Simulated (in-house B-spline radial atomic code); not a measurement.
# W⁵⁺: a fraction of an electron removed from 4d

Aim: the energy of W⁵⁺ as a fraction of an electron is removed from 4d, to see how far it bends away from a straight line.

The numbers are computed with in-house B-spline radial atomic code version 1 (scalar-relativistic (spin-free one-electron X2C) revTPSS, spin-polarised, spherical fractional occupations, Fermi nucleus, basis-set limit), except any that are marked as measured or tabulated.

## (1) What is computed

* element: tungsten (Z = 74)
* charge: +5
* electrons: 69
* configuration: [Xe] 4f14 5d1
* Hamiltonian: scalar-relativistic (X2C)
* nucleus: Fermi, rms radius 5.366 fm

The outer shells:

[Xe] 4f14 5d1
```
[Xe] core
4f [↑↓][↑↓][↑↓][↑↓][↑↓][↑↓][↑↓]
5d [↑ ][  ][  ][  ][  ]
```

Where spins are not typed, each open shell is filled with up spins first.

## (2) The start, at fraction 0

Settings of the run:

```ini
Z = 74
electrons = 69.0
configuration = [Xe] 4f14 5d1
hamiltonian = x2c
method = revtpss,revtpss
spin_polarised = True
nucleus = fermi
rms_radius = 5.3658
mass_number = 184
atomic_mass = 183.95093318
speed_of_light = 137.035999084
```

Results of the run (chosen fields of its result record, rounded):

```text
status: converged
scf [iteration, energy, orbital gradient]:
  - [1, -16136.3906575, 0.121]
  - [2, -16136.3941521, 0.00261]
  - [3, -16136.3942632, 0.000849]
  - [4, -16136.3942749, 0.000378]
  - [5, -16136.3942731, 0.000419]
  - [6, -16136.3942759, 0.000153]
  - [7, -16136.3942763, 6.89e-06]
  - [8, -16136.3942763, 4.24e-07]
energy [hartree]: {"total": -16136.3942763, "kinetic": 18188.1431768, "nuclear": -40176.6769407, "coulomb": 6176.74906104, "xc": -324.609573424}
orbitals [hartree, bohr; first row names the columns]:
  - ["name", "occ", "eps", "<r>", "<r^2>", "<1/r>", "r_max"]
  - ["1s up", 1.0, -2549.0609, 0.017539, 0.0004312, 95.546, 0.010508]
  - ["1s down", 1.0, -2549.061, 0.017539, 0.0004312, 95.546, 0.010508]
  - ["2s up", 1.0, -441.67706, 0.076758, 0.007032, 22.306, 0.065483]
  - ["2s down", 1.0, -441.67483, 0.076758, 0.0070319, 22.306, 0.065483]
  - ["2p up", 3.0, -387.7095, 0.068884, 0.0058139, 18.698, 0.053293]
  - ["2p down", 3.0, -387.7077, 0.068883, 0.0058139, 18.698, 0.053293]
  - ["3s up", 1.0, -103.47208, 0.2005, 0.046103, 8.026, 0.18535]
  - ["3s down", 1.0, -103.47167, 0.2005, 0.046103, 8.026, 0.18535]
  - ["3p up", 3.0, -87.393125, 0.20055, 0.04674, 7.0644, 0.1831]
  - ["3p down", 3.0, -87.392494, 0.20055, 0.04674, 7.0643, 0.1831]
  - ["3d up", 5.0, -68.320583, 0.18236, 0.038987, 6.5819, 0.14931]
  - ["3d down", 5.0, -68.318935, 0.18237, 0.038987, 6.5819, 0.14931]
  - ["4s up", 1.0, -23.101335, 0.44971, 0.22853, 3.3247, 0.4212]
  - ["4s down", 1.0, -23.099425, 0.44974, 0.22856, 3.3244, 0.42121]
  - ["4p up", 3.0, -17.800816, 0.47734, 0.25939, 2.9391, 0.44097]
  - ["4p down", 3.0, -17.799187, 0.47735, 0.2594, 2.9389, 0.44099]
  - ["4d up", 5.0, -10.930434, 0.51174, 0.30363, 2.5922, 0.45271]
  - ["4d down", 5.0, -10.92835, 0.51168, 0.30352, 2.5924, 0.45274]
  - ["5s up", 1.0, -5.0651499, 1.057, 1.2512, 1.2854, 0.96265]
  - ["5s down", 1.0, -5.0415766, 1.054, 1.244, 1.2903, 0.96065]
  - ["5p up", 3.0, -3.7207562, 1.2065, 1.6369, 1.0892, 1.0804]
  - ["5p down", 3.0, -3.68867, 1.203, 1.628, 1.0938, 1.0773]
  - ["4f up", 7.0, -3.3897279, 0.60365, 0.45455, 2.09, 0.42858]
  - ["4f down", 7.0, -3.3840784, 0.60198, 0.45142, 2.0934, 0.4285]
  - ["5d up", 1.0, -2.0983821, 1.5797, 2.8389, 0.8105, 1.3595]
sum_r [bohr^k]: {"-1": 561.5743, "1": 32.26922, "2": 27.33203}
```

Run time: 0.37 s. Hardware: 1 thread, shared host.

Meta-GGA runs start from a PBE run whose iterations are not counted.

## (3) 0.09 electron removed from 4d

The settings differ from step 2 so:

```diff
@@ -1,4 +1,4 @@
 Z = 74
-electrons = 69.0
-configuration = [Xe] 4f14 5d1
+electrons = 68.91
+configuration = [Kr] 4d9.91 4f14 5s2 5p6 5d1
 hamiltonian = x2c
```

From the record:

```text
status: converged
iterations: 8
energy [hartree]: {"total": -16135.4065764, "kinetic": 18187.1895935, "nuclear": -40168.216833, "coulomb": 6170.0928113, "xc": -324.472148196}
orbitals [hartree, bohr; first row names the columns]:
  - ["name", "occ", "eps", "<r>"]
  - ["1s up", 1.0, -2549.1765, 0.017539]
  - ["1s down", 1.0, -2549.1766, 0.017539]
  - ["2s up", 1.0, -441.79333, 0.076758]
  - ["2s down", 1.0, -441.78891, 0.076757]
  - ["2p up", 3.0, -387.82612, 0.068883]
  - ["2p down", 3.0, -387.8225, 0.068883]
  - ["3s up", 1.0, -103.57701, 0.2005]
  - ["3s down", 1.0, -103.57565, 0.20049]
  - ["3p up", 3.0, -87.498283, 0.20055]
  - ["3p down", 3.0, -87.496463, 0.20055]
  - ["3d up", 5.0, -68.427611, 0.18236]
  - ["3d down", 5.0, -68.423875, 0.18236]
  - ["4s up", 1.0, -23.201324, 0.44963]
  - ["4s down", 1.0, -23.194204, 0.44966]
  - ["4p up", 3.0, -17.899528, 0.4772]
  - ["4p down", 3.0, -17.892865, 0.47723]
  - ["4d up", 5.0, -11.027467, 0.51143]
  - ["4d down", 4.91, -11.020636, 0.51141]
  - ["4f up", 7.0, -3.4815644, 0.60157]
  - ["4f down", 7.0, -3.4723442, 0.60016]
  - ["5s up", 1.0, -5.1357079, 1.0549]
  - ["5s down", 1.0, -5.1110919, 1.052]
  - ["5p up", 3.0, -3.7858874, 1.203]
  - ["5p down", 3.0, -3.753085, 1.1996]
  - ["5d up", 1.0, -2.1528926, 1.5694]
sum_r [bohr^k]: {"-1": 561.4602, "1": 32.15673, "2": 27.14354}
energy_minus_base [hartree]: 0.987699931
```

Wall time 0.32 s (1 thread, shared host).

energy_minus_base is the energy less that of the reference run.

## (4) 0.21 electron removed from 4d

The settings differ from step 3 so:

```diff
@@ -1,4 +1,4 @@
 Z = 74
-electrons = 68.91
-configuration = [Kr] 4d9.91 4f14 5s2 5p6 5d1
+electrons = 68.78999999999999
+configuration = [Kr] 4d9.79 4f14 5s2 5p6 5d1
 hamiltonian = x2c
```

From the record:

```text
status: converged
iterations: 8
energy [hartree]: {"total": -16134.0766774, "kinetic": 18185.9057744, "nuclear": -40156.8648291, "coulomb": 6161.17034186, "xc": -324.287964434}
orbitals [hartree, bohr; first row names the columns]:
  - ["name", "occ", "eps", "<r>"]
  - ["1s up", 1.0, -2549.3317, 0.017539]
  - ["1s down", 1.0, -2549.3318, 0.017539]
  - ["2s up", 1.0, -441.94936, 0.076757]
  - ["2s down", 1.0, -441.94202, 0.076757]
  - ["2p up", 3.0, -387.98263, 0.068883]
  - ["2p down", 3.0, -387.97657, 0.068882]
  - ["3s up", 1.0, -103.71793, 0.20049]
  - ["3s down", 1.0, -103.71529, 0.20049]
  - ["3p up", 3.0, -87.639494, 0.20054]
  - ["3p down", 3.0, -87.636088, 0.20054]
  - ["3d up", 5.0, -68.57132, 0.18235]
  - ["3d down", 5.0, -68.564795, 0.18235]
  - ["4s up", 1.0, -23.335516, 0.44951]
  - ["4s down", 1.0, -23.321429, 0.44955]
  - ["4p up", 3.0, -18.031998, 0.47701]
  - ["4p down", 3.0, -18.018602, 0.47706]
  - ["4d up", 5.0, -11.157682, 0.51102]
  - ["4d down", 4.79, -11.144501, 0.51106]
  - ["4f up", 7.0, -3.604907, 0.59887]
  - ["4f down", 7.0, -3.5908873, 0.59778]
  - ["5s up", 1.0, -5.2303304, 1.0521]
  - ["5s down", 1.0, -5.2043177, 1.0494]
  - ["5p up", 3.0, -3.8732648, 1.1982]
  - ["5p down", 3.0, -3.839499, 1.1952]
  - ["5d up", 1.0, -2.226189, 1.556]
sum_r [bohr^k]: {"-1": 561.307, "1": 32.00818, "2": 26.89714}
energy_minus_base [hartree]: 2.31759897
```

Wall time 0.26 s (1 thread, shared host).

## (5) 0.27 electron removed from 4d

The settings differ from step 4 so:

```diff
@@ -1,4 +1,4 @@
 Z = 74
-electrons = 68.78999999999999
-configuration = [Kr] 4d9.79 4f14 5s2 5p6 5d1
+electrons = 68.73
+configuration = [Kr] 4d9.73 4f14 5s2 5p6 5d1
 hamiltonian = x2c
```

From the record:

```text
status: converged
iterations: 8
energy [hartree]: {"total": -16133.4061403, "kinetic": 18185.2585237, "nuclear": -40151.1583617, "coulomb": 6156.68917172, "xc": -324.195474057}
orbitals [hartree, bohr; first row names the columns]:
  - ["name", "occ", "eps", "<r>"]
  - ["1s up", 1.0, -2549.4097, 0.017539]
  - ["1s down", 1.0, -2549.4098, 0.017539]
  - ["2s up", 1.0, -442.02781, 0.076757]
  - ["2s down", 1.0, -442.019, 0.076756]
  - ["2p up", 3.0, -388.0613, 0.068882]
  - ["2p down", 3.0, -388.05402, 0.068882]
  - ["3s up", 1.0, -103.78881, 0.20049]
  - ["3s down", 1.0, -103.78554, 0.20049]
  - ["3p up", 3.0, -87.710523, 0.20054]
  - ["3p down", 3.0, -87.706324, 0.20054]
  - ["3d up", 5.0, -68.6436, 0.18234]
  - ["3d down", 5.0, -68.635677, 0.18234]
  - ["4s up", 1.0, -23.402981, 0.44945]
  - ["4s down", 1.0, -23.385401, 0.4495]
  - ["4p up", 3.0, -18.098593, 0.47691]
  - ["4p down", 3.0, -18.081822, 0.47698]
  - ["4d up", 5.0, -11.223144, 0.51082]
  - ["4d down", 4.73, -11.206777, 0.51088]
  - ["4f up", 7.0, -3.6669563, 0.59754]
  - ["4f down", 7.0, -3.6505203, 0.59661]
  - ["5s up", 1.0, -5.2778722, 1.0507]
  - ["5s down", 1.0, -5.2511581, 1.0481]
  - ["5p up", 3.0, -3.9171805, 1.1959]
  - ["5p down", 3.0, -3.8829293, 1.1929]
  - ["5d up", 1.0, -2.2630983, 1.5495]
sum_r [bohr^k]: {"-1": 561.23, "1": 31.93451, "2": 26.77597}
energy_minus_base [hartree]: 2.988136
```

It took 0.25 s on 1 thread, shared host.

## (6) 0.4 electron removed from 4d

The settings differ from step 5 so:

```diff
@@ -1,4 +1,4 @@
 Z = 74
-electrons = 68.73
-configuration = [Kr] 4d9.73 4f14 5s2 5p6 5d1
+electrons = 68.6
+configuration = [Kr] 4d9.6 4f14 5s2 5p6 5d1
 hamiltonian = x2c
```

From the record:

```text
status: converged
iterations: 8
energy [hartree]: {"total": -16131.9404503, "kinetic": 18183.8438361, "nuclear": -40138.7255073, "coulomb": 6146.93541003, "xc": -323.99418906}
orbitals [hartree, bohr; first row names the columns]:
  - ["name", "occ", "eps", "<r>"]
  - ["1s up", 1.0, -2549.5797, 0.017539]
  - ["1s down", 1.0, -2549.5797, 0.017539]
  - ["2s up", 1.0, -442.19874, 0.076756]
  - ["2s down", 1.0, -442.18674, 0.076755]
  - ["2p up", 3.0, -388.23274, 0.068882]
  - ["2p down", 3.0, -388.2228, 0.068881]
  - ["3s up", 1.0, -103.94334, 0.20048]
  - ["3s down", 1.0, -103.93869, 0.20048]
  - ["3p up", 3.0, -87.865372, 0.20053]
  - ["3p down", 3.0, -87.859454, 0.20053]
  - ["3d up", 5.0, -68.801165, 0.18233]
  - ["3d down", 5.0, -68.79021, 0.18233]
  - ["4s up", 1.0, -23.549984, 0.44932]
  - ["4s down", 1.0, -23.524813, 0.44938]
  - ["4p up", 3.0, -18.243694, 0.47671]
  - ["4p down", 3.0, -18.219585, 0.47679]
  - ["4d up", 5.0, -11.365773, 0.51037]
  - ["4d down", 4.6, -11.342482, 0.51049]
  - ["4f up", 7.0, -3.8022477, 0.59472]
  - ["4f down", 7.0, -3.7805384, 0.5941]
  - ["5s up", 1.0, -5.3813983, 1.0478]
  - ["5s down", 1.0, -5.3531582, 1.0453]
  - ["5p up", 3.0, -4.0128434, 1.1909]
  - ["5p down", 3.0, -3.9775322, 1.1882]
  - ["5d up", 1.0, -2.3436582, 1.5357]
sum_r [bohr^k]: {"-1": 561.0623, "1": 31.77622, "2": 26.5179}
energy_minus_base [hartree]: 4.45382608
```

It took 0.25 s on 1 thread, shared host.

(Continued in part 2 of 2.)
